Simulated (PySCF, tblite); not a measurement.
# C3H5As: diradical character, part 3 of 4

tblite 0.8.0 and PySCF 2.14.0. Atoms count from 0. Earlier steps stand in the parts before.

### 14 Diradical character: CASSCF and SC-NEVPT2/def2-SVP (4,4), geometry of multiplicity 1

Job settings and geometry (Å):

```
{"job": {"kind": "cas", "basis": "def2-SVP", "active": "natural", "max": 4, "thr": 0.006, "orbitals": "high"}, "charge": 0, "high_spin_multiplicity": 3}
As     2.377697    -0.049485    -0.665074
C      0.737067    -0.035172     0.356629
C     -0.508586    -0.723757    -0.153939
C     -0.461470     0.766371    -0.098896
H      0.892035    -0.080295     1.441586
H     -1.122259    -1.258012     0.577233
H     -0.462488    -1.204465    -1.135989
H     -1.042043     1.282833     0.671058
H     -0.382931     1.314070    -1.043067
```

Level: CASSCF and SC-NEVPT2/def2-SVP spin states, gas phase.

Log:

```text
start orbitals: natural orbitals of the high-spin HF determinant (converged)
active space: 4 electrons in 4 orbitals, 26 closed; orbitals optimised for multiplicities 3
macro   0  E = -2350.3067431967  dE =  0.000e+00  |g| = 1.235e-02
macro   1  E = -2350.3072297698  dE = -4.866e-04  |g| = 7.162e-03
macro   2  E = -2350.3084656224  dE = -1.236e-03  |g| = 3.131e-02
macro   3  E = -2350.3088018912  dE = -3.363e-04  |g| = 1.259e-02
macro   4  E = -2350.3090070236  dE = -2.051e-04  |g| = 7.158e-03
macro   5  E = -2350.3090882842  dE = -8.126e-05  |g| = 3.197e-03
macro   6  E = -2350.3090926704  dE = -4.386e-06  |g| = 1.277e-03
macro   7  E = -2350.3090936591  dE = -9.887e-07  |g| = 4.097e-04
macro   8  E = -2350.3090939483  dE = -2.892e-07  |g| = 3.790e-04
macro   9  E = -2350.3090940311  dE = -8.281e-08  |g| = 2.383e-04
CASSCF converged, mean energy = -2350.3090940311
2S+1 = 3  root 0  E(CAS) = -2350.30909403  E(NEVPT2) = -2350.90704495  occupations 1.979 1.000 1.000 0.021
2S+1 = 3  root 1  E(CAS) = -2350.08843913  E(NEVPT2) = -2350.72207132  occupations 1.898 1.046 1.000 0.057
2S+1 = 1  root 0  E(CAS) = -2350.26052917  E(NEVPT2) = -2350.87104648  occupations 1.987 1.465 0.538 0.010
2S+1 = 1  root 1  E(CAS) = -2350.25897502  E(NEVPT2) = -2350.86986127  occupations 1.990 1.000 1.000 0.010
2S+1 = 1  root 2  E(CAS) = -2350.23149645  E(NEVPT2) = -2350.83278425  occupations 1.936 1.489 0.564 0.011
D(spin-spin) = 0.2588 cm-1, E/D = 0.001
D(spin-orbit) = 96.8145 cm-1, D(total) = 97.0733 cm-1, E/D = 0.020
```

Wall time 4.5 s (1 thread of Arm Neoverse N1, shared host); peak memory 0.45 GiB.

J and the spin gap of this run are not to be taken as properties: the orbitals were optimised for multiplicity 3 alone, so the other state lies too high.

### 15 Diradical character: HF/def2-SVP, geometry of multiplicity 1

Settings changed since step 14:

```diff
@@ -1,2 +1,2 @@
-{"job": {"kind": "cas", "basis": "def2-SVP", "active": "natural", "max": 4, "thr": 0.006, "orbitals": "high"}, "charge": 0, "high_spin_multiplicity": 3}
+{"job": {"kind": "bs", "xc": "HF", "basis": "def2-SVP", "rks": true, "grid": 1}, "charge": 0, "high_spin_multiplicity": 3}
 As     2.377697    -0.049485    -0.665074
```

Level: HF/def2-SVP high-spin, broken-symmetry and restricted single points, gas phase.

Log:

```text
high-spin state, multiplicity 3
final grid: 73560 points
cycle   1  E = -2350.2328392276  dE = -7.929e-02  |g| = 2.548e-01  |ddm| = 2.208e+00
cycle   2  E = -2350.2903481873  dE = -5.751e-02  |g| = 1.203e-01  |ddm| = 4.224e-01
cycle   3  E = -2350.3001468457  dE = -9.799e-03  |g| = 4.620e-02  |ddm| = 1.898e-01
cycle   4  E = -2350.3026083785  dE = -2.462e-03  |g| = 1.125e-02  |ddm| = 9.601e-02
cycle   5  E = -2350.3028204698  dE = -2.121e-04  |g| = 5.252e-03  |ddm| = 2.871e-02
cycle   6  E = -2350.3028661993  dE = -4.573e-05  |g| = 1.523e-03  |ddm| = 1.590e-02
cycle   7  E = -2350.3028700812  dE = -3.882e-06  |g| = 5.334e-04  |ddm| = 5.199e-03
cycle   8  E = -2350.3028705831  dE = -5.019e-07  |g| = 2.139e-04  |ddm| = 2.041e-03
cycle   9  E = -2350.3028706955  dE = -1.124e-07  |g| = 1.082e-04  |ddm| = 8.207e-04
cycle  10  E = -2350.3028707333  dE = -3.778e-08  |g| = 5.302e-05  |ddm| = 4.817e-04
cycle  11  E = -2350.3028707425  dE = -9.238e-09  |g| = 2.409e-05  |ddm| = 2.398e-04
converged SCF energy = -2350.3028707425

broken-symmetry state, M_S = 0, start: spins of the second site flipped
final grid: 35232 points
cycle   1  E = -2350.2837437349  dE = -8.682e-03  |g| = 3.168e-02  |ddm| = 1.263e-01
cycle   2  E = -2350.2847788927  dE = -1.035e-03  |g| = 1.155e-02  |ddm| = 4.100e-02
cycle   3  E = -2350.2849467475  dE = -1.679e-04  |g| = 2.470e-03  |ddm| = 2.438e-02
cycle   4  E = -2350.2849507414  dE = -3.994e-06  |g| = 1.074e-03  |ddm| = 3.545e-03
cycle   5  E = -2350.2849533739  dE = -2.633e-06  |g| = 4.582e-04  |ddm| = 4.779e-03
cycle   6  E = -2350.2849540235  dE = -6.496e-07  |g| = 2.006e-04  |ddm| = 2.519e-03
cycle   7  E = -2350.2849541228  dE = -9.929e-08  |g| = 9.936e-05  |ddm| = 9.263e-04
cycle   8  E = -2350.2849541488  dE = -2.597e-08  |g| = 4.174e-05  |ddm| = 5.186e-04
cycle   9  E = -2350.2849541537  dE = -4.909e-09  |g| = 2.071e-05  |ddm| = 1.826e-04
converged SCF energy = -2350.2849541537

<S^2> high spin = 2.0198, broken symmetry = 1.0232
E(HS) - E(BS) = -3932.24 cm-1
J_noodleman = 3932.24 cm-1
J_unprojected = 1966.12 cm-1
J_yamaguchi = 3945.72 cm-1

restricted closed-shell singlet
final grid: 35232 points
cycle   1  E = -2350.2399873287  dE = -2.103e-03  |g| = 1.915e-02  |ddm| = 2.079e-01
cycle   2  E = -2350.2402650433  dE = -2.777e-04  |g| = 8.970e-03  |ddm| = 5.683e-02
cycle   3  E = -2350.2403199140  dE = -5.487e-05  |g| = 4.227e-03  |ddm| = 2.287e-02
cycle   4  E = -2350.2403376108  dE = -1.770e-05  |g| = 9.341e-04  |ddm| = 1.625e-02
cycle   5  E = -2350.2403386144  dE = -1.004e-06  |g| = 2.980e-04  |ddm| = 3.715e-03
cycle   6  E = -2350.2403386635  dE = -4.915e-08  |g| = 8.645e-05  |ddm| = 7.105e-04
cycle   7  E = -2350.2403386690  dE = -5.450e-09  |g| = 2.686e-05  |ddm| = 2.742e-04
converged SCF energy = -2350.2403386690
```

Run time: 3.3 s. Hardware: 1 thread of Arm Neoverse N1, shared host; peak memory 0.45 GiB.

From this job:

```csv
quantity,value
J (Yamaguchi),3946 cm⁻¹
"low less high spin, projected",22.8 kcal/mol
closed shell less high spin (no spin gap: the broken-symmetry state lies far lower),39.2 kcal/mol
```

### 16 Diradical character: r2SCAN/def2-SVP, geometry of multiplicity 1

Settings changed since step 15:

```diff
@@ -1,2 +1,2 @@
-{"job": {"kind": "bs", "xc": "HF", "basis": "def2-SVP", "rks": true, "grid": 1}, "charge": 0, "high_spin_multiplicity": 3}
+{"job": {"kind": "bs", "xc": "r2SCAN", "basis": "def2-SVP", "rks": true, "grid": 2}, "charge": 0, "high_spin_multiplicity": 3}
 As     2.377697    -0.049485    -0.665074
```

Level: r2SCAN/def2-SVP high-spin, broken-symmetry and restricted single points, gas phase.

Log:

```text
high-spin state, multiplicity 3
final grid: 73560 points
cycle   1  E = -2352.6837530992  dE = -2.023e-02  |g| = 1.080e-01  |ddm| = 4.146e-01
cycle   2  E = -2352.6821503367  dE =  1.603e-03  |g| = 1.159e-01  |ddm| = 1.413e-01
cycle   3  E = -2352.6861592792  dE = -4.009e-03  |g| = 2.609e-02  |ddm| = 1.140e-01
cycle   4  E = -2352.6865773720  dE = -4.181e-04  |g| = 2.806e-03  |ddm| = 3.355e-02
cycle   5  E = -2352.6865804139  dE = -3.042e-06  |g| = 1.451e-03  |ddm| = 5.561e-03
cycle   6  E = -2352.6865816463  dE = -1.232e-06  |g| = 4.643e-04  |ddm| = 2.253e-03
cycle   7  E = -2352.6865817582  dE = -1.119e-07  |g| = 9.187e-05  |ddm| = 7.015e-04
cycle   8  E = -2352.6865817636  dE = -5.441e-09  |g| = 2.786e-05  |ddm| = 1.927e-04
converged SCF energy = -2352.6865817636

broken-symmetry state, M_S = 0, start: spins of the second site flipped
final grid: 73560 points
cycle   1  E = -2352.6744782123  dE = -3.871e-03  |g| = 8.413e-03  |ddm| = 1.271e-01
cycle   2  E = -2352.6745366101  dE = -5.840e-05  |g| = 6.456e-03  |ddm| = 1.990e-02
cycle   3  E = -2352.6745521051  dE = -1.550e-05  |g| = 3.672e-03  |ddm| = 1.041e-02
cycle   4  E = -2352.6745595576  dE = -7.452e-06  |g| = 1.353e-03  |ddm| = 5.662e-03
cycle   5  E = -2352.6745603349  dE = -7.773e-07  |g| = 3.067e-04  |ddm| = 1.807e-03
cycle   6  E = -2352.6745603919  dE = -5.700e-08  |g| = 1.205e-04  |ddm| = 4.607e-04
cycle   7  E = -2352.6745604218  dE = -2.984e-08  |g| = 5.998e-05  |ddm| = 4.669e-04
cycle   8  E = -2352.6745604485  dE = -2.669e-08  |g| = 4.890e-05  |ddm| = 5.032e-04
cycle   9  E = -2352.6745604707  dE = -2.223e-08  |g| = 4.776e-05  |ddm| = 4.250e-04
cycle  10  E = -2352.6745604858  dE = -1.513e-08  |g| = 4.795e-05  |ddm| = 2.888e-04
cycle  11  E = -2352.6745603855  dE =  1.003e-07  |g| = 4.662e-05  |ddm| = 1.941e-03
cycle  12  E = -2352.6745598580  dE =  5.275e-07  |g| = 3.829e-05  |ddm| = 1.174e-02
cycle  13  E = -2352.6745593379  dE =  5.201e-07  |g| = 3.789e-05  |ddm| = 1.763e-02
cycle  14  E = -2352.6745593093  dE =  2.855e-08  |g| = 3.099e-05  |ddm| = 1.537e-03
cycle  15  E = -2352.6745592583  dE =  5.104e-08  |g| = 2.361e-05  |ddm| = 3.198e-03
cycle  16  E = -2352.6745591695  dE =  8.880e-08  |g| = 1.201e-05  |ddm| = 1.227e-02
cycle  17  E = -2352.6745591696  dE = -1.528e-10  |g| = 4.707e-06  |ddm| = 3.166e-04
converged SCF energy = -2352.6745591696

<S^2> high spin = 2.0076, broken symmetry = 1.0093
E(HS) - E(BS) = -2638.65 cm-1
J_noodleman = 2638.65 cm-1
J_unprojected = 1319.33 cm-1
J_yamaguchi = 2643.26 cm-1

restricted closed-shell singlet
final grid: 73560 points
cycle   1  E = -2352.6158135295  dE =  1.975e-02  |g| = 1.322e-01  |ddm| = 2.384e+00
cycle   2  E = -2352.6228947840  dE = -7.081e-03  |g| = 2.289e-01  |ddm| = 2.433e+00
cycle   3  E = -2352.6369099237  dE = -1.402e-02  |g| = 7.560e-02  |ddm| = 2.786e-01
cycle   4  E = -2352.6378736974  dE = -9.638e-04  |g| = 5.919e-02  |ddm| = 9.412e-02
cycle   5  E = -2352.6186621106  dE =  1.921e-02  |g| = 9.526e-02  |ddm| = 2.413e+00
cycle   6  E = -2352.6191158033  dE = -4.537e-04  |g| = 8.842e-02  |ddm| = 1.817e-02
cycle   7  E = -2352.6380518709  dE = -1.894e-02  |g| = 5.293e-02  |ddm| = 2.412e+00
cycle   8  E = -2352.6193953324  dE =  1.866e-02  |g| = 8.809e-02  |ddm| = 2.396e+00
cycle   9  E = -2352.6192046607  dE =  1.907e-04  |g| = 8.840e-02  |ddm| = 4.715e-01
cycle  10  E = -2352.6175032806  dE =  1.701e-03  |g| = 1.105e-01  |ddm| = 1.831e-01
cycle  11  E = -2352.6358494330  dE = -1.835e-02  |g| = 9.619e-02  |ddm| = 2.412e+00
cycle  12  E = -2352.6338984937  dE =  1.951e-03  |g| = 1.221e-01  |ddm| = 6.044e-02
cycle  13  E = -2352.6378841158  dE = -3.986e-03  |g| = 5.687e-02  |ddm| = 1.463e-01
cycle  14  E = -2352.6170571776  dE =  2.083e-02  |g| = 1.163e-01  |ddm| = 2.411e+00
cycle  15  E = -2352.6175482539  dE = -4.911e-04  |g| = 1.103e-01  |ddm| = 1.360e-02
cycle  16  E = -2352.6179508686  dE = -4.026e-04  |g| = 1.051e-01  |ddm| = 1.172e-02
cycle  17  E = -2352.6190715567  dE = -1.121e-03  |g| = 8.930e-02  |ddm| = 7.324e-02
cycle  18  E = -2352.6191052159  dE = -3.366e-05  |g| = 8.888e-02  |ddm| = 1.384e-01
cycle  19  E = -2352.6384516268  dE = -1.935e-02  |g| = 3.986e-02  |ddm| = 2.413e+00
cycle  20  E = -2352.6382999480  dE =  1.517e-04  |g| = 4.283e-02  |ddm| = 2.404e-01
cycle  21  E = -2352.6336099598  dE =  4.690e-03  |g| = 1.252e-01  |ddm| = 2.600e-01
cycle  22  E = -2352.6168592819  dE =  1.675e-02  |g| = 1.190e-01  |ddm| = 2.414e+00
cycle  23  E = -2352.6160620701  dE =  7.972e-04  |g| = 1.278e-01  |ddm| = 2.210e-02
cycle  24  E = -2352.6160096723  dE =  5.240e-05  |g| = 1.284e-01  |ddm| = 1.432e-03
cycle  25  E = -2352.6163365274  dE = -3.269e-04  |g| = 1.248e-01  |ddm| = 8.186e-03
cycle  26  E = -2352.6169957684  dE = -6.592e-04  |g| = 1.172e-01  |ddm| = 1.720e-02
cycle  27  E = -2352.6163644117  dE =  6.314e-04  |g| = 1.245e-01  |ddm| = 1.639e-02
cycle  28  E = -2352.6346453575  dE = -1.828e-02  |g| = 1.125e-01  |ddm| = 2.414e+00
cycle  29  E = -2352.6328584120  dE =  1.787e-03  |g| = 1.337e-01  |ddm| = 5.590e-02
cycle  30  E = -2352.6328396948  dE =  1.872e-05  |g| = 1.339e-01  |ddm| = 8.261e-04
cycle  31  E = -2352.6329109997  dE = -7.130e-05  |g| = 1.331e-01  |ddm| = 2.472e-03
cycle  32  E = -2352.6334756850  dE = -5.647e-04  |g| = 1.269e-01  |ddm| = 1.494e-02
cycle  33  E = -2352.6338420333  dE = -3.663e-04  |g| = 1.225e-01  |ddm| = 9.550e-03
cycle  34  E = -2352.6382469331  dE = -4.405e-03  |g| = 4.715e-02  |ddm| = 1.718e-01
cycle  35  E = -2352.6163823633  dE =  2.186e-02  |g| = 1.243e-01  |ddm| = 2.412e+00
SCF not converged, last energy = -2352.6163823633
restart with level shift 0.3
final grid: 73560 points
cycle   1  E = -2352.6381708850  dE = -2.612e-03  |g| = 2.410e-02  |ddm| = 1.920e-01
cycle   2  E = -2352.6387026475  dE = -5.318e-04  |g| = 1.855e-02  |ddm| = 6.723e-02
cycle   3  E = -2352.6389095420  dE = -2.069e-04  |g| = 7.564e-03  |ddm| = 3.895e-02
cycle   4  E = -2352.6389691540  dE = -5.961e-05  |g| = 4.966e-03  |ddm| = 2.716e-02
cycle   5  E = -2352.6389945110  dE = -2.536e-05  |g| = 2.771e-03  |ddm| = 1.345e-02
cycle   6  E = -2352.6390046036  dE = -1.009e-05  |g| = 1.787e-03  |ddm| = 7.755e-03
cycle   7  E = -2352.6390084387  dE = -3.835e-06  |g| = 1.241e-03  |ddm| = 4.965e-03
cycle   8  E = -2352.6390099723  dE = -1.534e-06  |g| = 9.481e-04  |ddm| = 3.026e-03
cycle   9  E = -2352.6390106700  dE = -6.976e-07  |g| = 6.846e-04  |ddm| = 1.783e-03
cycle  10  E = -2352.6390109945  dE = -3.245e-07  |g| = 4.680e-04  |ddm| = 1.089e-03
cycle  11  E = -2352.6390111365  dE = -1.420e-07  |g| = 3.224e-04  |ddm| = 6.808e-04
cycle  12  E = -2352.6390111996  dE = -6.308e-08  |g| = 2.230e-04  |ddm| = 4.295e-04
cycle  13  E = -2352.6390112282  dE = -2.864e-08  |g| = 1.536e-04  |ddm| = 2.742e-04
cycle  14  E = -2352.6390112413  dE = -1.311e-08  |g| = 1.054e-04  |ddm| = 1.768e-04
cycle  15  E = -2352.6390112473  dE = -5.959e-09  |g| = 7.138e-05  |ddm| = 1.147e-04
level shift removed, Fock matrix diagonalised once more
converged SCF energy = -2352.6390112473
```

It took 93 s on 1 thread of Arm Neoverse N1, shared host; peak memory 0.45 GiB.

From this job:

```csv
quantity,value
J (Yamaguchi),2643 cm⁻¹
"low less high spin, projected",15.2 kcal/mol
closed shell less high spin (no spin gap: the broken-symmetry state lies far lower),29.9 kcal/mol
```

### 17 Diradical character: TPSS/def2-SVP, geometry of multiplicity 1

Settings changed since step 16:

```diff
@@ -1,2 +1,2 @@
-{"job": {"kind": "bs", "xc": "r2SCAN", "basis": "def2-SVP", "rks": true, "grid": 2}, "charge": 0, "high_spin_multiplicity": 3}
+{"job": {"kind": "bs", "xc": "TPSS", "basis": "def2-SVP", "rks": true, "grid": 2}, "charge": 0, "high_spin_multiplicity": 3}
 As     2.377697    -0.049485    -0.665074
```

Method: TPSS/def2-SVP high-spin, broken-symmetry and restricted single points, gas phase.

Log:

```text
high-spin state, multiplicity 3
final grid: 73560 points
cycle   1  E = -2352.7406657799  dE = -2.060e-02  |g| = 1.609e-01  |ddm| = 4.761e-01
cycle   2  E = -2352.7361999483  dE =  4.466e-03  |g| = 1.821e-01  |ddm| = 1.967e-01
cycle   3  E = -2352.7448770789  dE = -8.677e-03  |g| = 4.064e-02  |ddm| = 1.776e-01
cycle   4  E = -2352.7459008885  dE = -1.024e-03  |g| = 3.885e-03  |ddm| = 5.198e-02
cycle   5  E = -2352.7459072444  dE = -6.356e-06  |g| = 1.721e-03  |ddm| = 8.415e-03
cycle   6  E = -2352.7459088765  dE = -1.632e-06  |g| = 6.375e-04  |ddm| = 2.573e-03
cycle   7  E = -2352.7459090886  dE = -2.121e-07  |g| = 1.140e-04  |ddm| = 9.390e-04
cycle   8  E = -2352.7459090969  dE = -8.265e-09  |g| = 3.062e-05  |ddm| = 2.306e-04
converged SCF energy = -2352.7459090969

broken-symmetry state, M_S = 0, start: spins of the second site flipped
final grid: 73560 points
cycle   1  E = -2352.7331520744  dE = -2.438e-03  |g| = 7.175e-03  |ddm| = 1.044e-01
cycle   2  E = -2352.7331468419  dE =  5.233e-06  |g| = 9.499e-03  |ddm| = 2.175e-02
cycle   3  E = -2352.7331990771  dE = -5.224e-05  |g| = 2.307e-03  |ddm| = 1.329e-02
cycle   4  E = -2352.7332014759  dE = -2.399e-06  |g| = 1.084e-03  |ddm| = 3.905e-03
cycle   5  E = -2352.7332019073  dE = -4.313e-07  |g| = 4.401e-04  |ddm| = 1.522e-03
cycle   6  E = -2352.7332020181  dE = -1.109e-07  |g| = 8.728e-05  |ddm| = 5.599e-04
cycle   7  E = -2352.7332020487  dE = -3.060e-08  |g| = 5.308e-05  |ddm| = 5.990e-04
cycle   8  E = -2352.7332020784  dE = -2.974e-08  |g| = 4.717e-05  |ddm| = 6.327e-04
cycle   9  E = -2352.7332020991  dE = -2.065e-08  |g| = 4.667e-05  |ddm| = 4.354e-04
cycle  10  E = -2352.7332021009  dE = -1.783e-09  |g| = 4.676e-05  |ddm| = 3.765e-05
converged SCF energy = -2352.7332021009

<S^2> high spin = 2.0047, broken symmetry = 1.0057
E(HS) - E(BS) = -2788.86 cm-1
J_noodleman = 2788.86 cm-1
J_unprojected = 1394.43 cm-1
J_yamaguchi = 2791.84 cm-1

restricted closed-shell singlet
final grid: 73560 points
cycle   1  E = -2352.6804667373  dE =  2.162e-02  |g| = 1.519e-01  |ddm| = 2.399e+00
cycle   2  E = -2352.6841545067  dE = -3.688e-03  |g| = 2.648e-01  |ddm| = 2.452e+00
cycle   3  E = -2352.7026828586  dE = -1.853e-02  |g| = 8.899e-02  |ddm| = 3.327e-01
cycle   4  E = -2352.7041334703  dE = -1.451e-03  |g| = 6.770e-02  |ddm| = 1.088e-01
cycle   5  E = -2352.6844519305  dE =  1.968e-02  |g| = 1.068e-01  |ddm| = 2.429e+00
cycle   6  E = -2352.6850186741  dE = -5.667e-04  |g| = 9.916e-02  |ddm| = 1.933e-02
cycle   7  E = -2352.7045035243  dE = -1.948e-02  |g| = 5.712e-02  |ddm| = 2.429e+00
cycle   8  E = -2352.6845326442  dE =  1.997e-02  |g| = 1.056e-01  |ddm| = 2.429e+00
cycle   9  E = -2352.6845228042  dE =  9.840e-06  |g| = 1.059e-01  |ddm| = 1.107e-01
cycle  10  E = -2352.6828847442  dE =  1.638e-03  |g| = 1.251e-01  |ddm| = 7.309e-02
cycle  11  E = -2352.7022213089  dE = -1.934e-02  |g| = 9.958e-02  |ddm| = 2.426e+00
cycle  12  E = -2352.7019915057  dE =  2.298e-04  |g| = 1.026e-01  |ddm| = 9.941e-03
cycle  13  E = -2352.7029943772  dE = -1.003e-03  |g| = 8.778e-02  |ddm| = 3.648e-02
cycle  14  E = -2352.6839948893  dE =  1.900e-02  |g| = 1.128e-01  |ddm| = 2.425e+00
cycle  15  E = -2352.6812600731  dE =  2.735e-03  |g| = 1.425e-01  |ddm| = 6.399e-02
cycle  16  E = -2352.7022809736  dE = -2.102e-02  |g| = 9.839e-02  |ddm| = 2.426e+00
cycle  17  E = -2352.7035560213  dE = -1.275e-03  |g| = 7.718e-02  |ddm| = 6.175e-02
cycle  18  E = -2352.7041157656  dE = -5.597e-04  |g| = 6.477e-02  |ddm| = 1.821e-01
cycle  19  E = -2352.6851236754  dE =  1.899e-02  |g| = 9.793e-02  |ddm| = 2.426e+00
cycle  20  E = -2352.7036682828  dE = -1.854e-02  |g| = 7.494e-02  |ddm| = 2.426e+00
cycle  21  E = -2352.7035409967  dE =  1.273e-04  |g| = 7.808e-02  |ddm| = 1.626e-02
cycle  22  E = -2352.7036000509  dE = -5.905e-05  |g| = 7.654e-02  |ddm| = 8.985e-03
cycle  23  E = -2352.7033023743  dE =  2.977e-04  |g| = 8.194e-02  |ddm| = 1.184e-02
cycle  24  E = -2352.6833014525  dE =  2.000e-02  |g| = 1.207e-01  |ddm| = 2.425e+00
cycle  25  E = -2352.6820410059  dE =  1.260e-03  |g| = 1.357e-01  |ddm| = 1.856e-01
cycle  26  E = -2352.6847469950  dE = -2.706e-03  |g| = 1.084e-01  |ddm| = 1.930e-01
cycle  27  E = -2352.7021337856  dE = -1.739e-02  |g| = 1.006e-01  |ddm| = 2.409e+00
cycle  28  E = -2352.7013528164  dE =  7.810e-04  |g| = 6.675e-02  |ddm| = 9.130e-01
cycle  29  E = -2352.6880484027  dE =  1.330e-02  |g| = 9.519e-02  |ddm| = 2.427e+00
cycle  30  E = -2352.7029817582  dE = -1.493e-02  |g| = 7.837e-02  |ddm| = 2.363e+00
cycle  31  E = -2352.7040999353  dE = -1.118e-03  |g| = 6.568e-02  |ddm| = 5.035e-01
cycle  32  E = -2352.7042074057  dE = -1.075e-04  |g| = 6.379e-02  |ddm| = 8.538e-02
cycle  33  E = -2352.6854772360  dE =  1.873e-02  |g| = 1.122e-01  |ddm| = 2.332e+00
cycle  34  E = -2352.6843654112  dE =  1.112e-03  |g| = 1.131e-01  |ddm| = 3.314e-01
cycle  35  E = -2352.6842800108  dE =  8.540e-05  |g| = 1.105e-01  |ddm| = 1.843e-01
SCF not converged, last energy = -2352.6842800108
restart with level shift 0.3
final grid: 73560 points
cycle   1  E = -2352.7048591135  dE = -2.775e-03  |g| = 2.526e-02  |ddm| = 1.865e-01
cycle   2  E = -2352.7053355043  dE = -4.764e-04  |g| = 2.084e-02  |ddm| = 6.730e-02
cycle   3  E = -2352.7055336399  dE = -1.981e-04  |g| = 8.018e-03  |ddm| = 3.918e-02
cycle   4  E = -2352.7055896392  dE = -5.600e-05  |g| = 4.552e-03  |ddm| = 2.741e-02
cycle   5  E = -2352.7056106821  dE = -2.104e-05  |g| = 2.495e-03  |ddm| = 1.441e-02
cycle   6  E = -2352.7056193253  dE = -8.643e-06  |g| = 1.589e-03  |ddm| = 8.362e-03
cycle   7  E = -2352.7056226459  dE = -3.321e-06  |g| = 1.137e-03  |ddm| = 5.446e-03
cycle   8  E = -2352.7056240016  dE = -1.356e-06  |g| = 8.855e-04  |ddm| = 3.439e-03
cycle   9  E = -2352.7056246249  dE = -6.233e-07  |g| = 6.598e-04  |ddm| = 2.071e-03
cycle  10  E = -2352.7056249261  dE = -3.012e-07  |g| = 4.595e-04  |ddm| = 1.269e-03
cycle  11  E = -2352.7056250623  dE = -1.362e-07  |g| = 3.210e-04  |ddm| = 7.991e-04
cycle  12  E = -2352.7056251241  dE = -6.177e-08  |g| = 2.261e-04  |ddm| = 5.085e-04
cycle  13  E = -2352.7056251529  dE = -2.879e-08  |g| = 1.588e-04  |ddm| = 3.248e-04
cycle  14  E = -2352.7056251665  dE = -1.362e-08  |g| = 1.106e-04  |ddm| = 2.086e-04
cycle  15  E = -2352.7056251729  dE = -6.356e-09  |g| = 7.654e-05  |ddm| = 1.359e-04
level shift removed, Fock matrix diagonalised once more
converged SCF energy = -2352.7056251729
```

It took 85 s on 1 thread of Arm Neoverse N1, shared host; peak memory 0.45 GiB.

In short:

```csv
quantity,value
J (Yamaguchi),2792 cm⁻¹
"low less high spin, projected",16.0 kcal/mol
closed shell less high spin (no spin gap: the broken-symmetry state lies far lower),25.3 kcal/mol
```

[end of part 3 of 4]
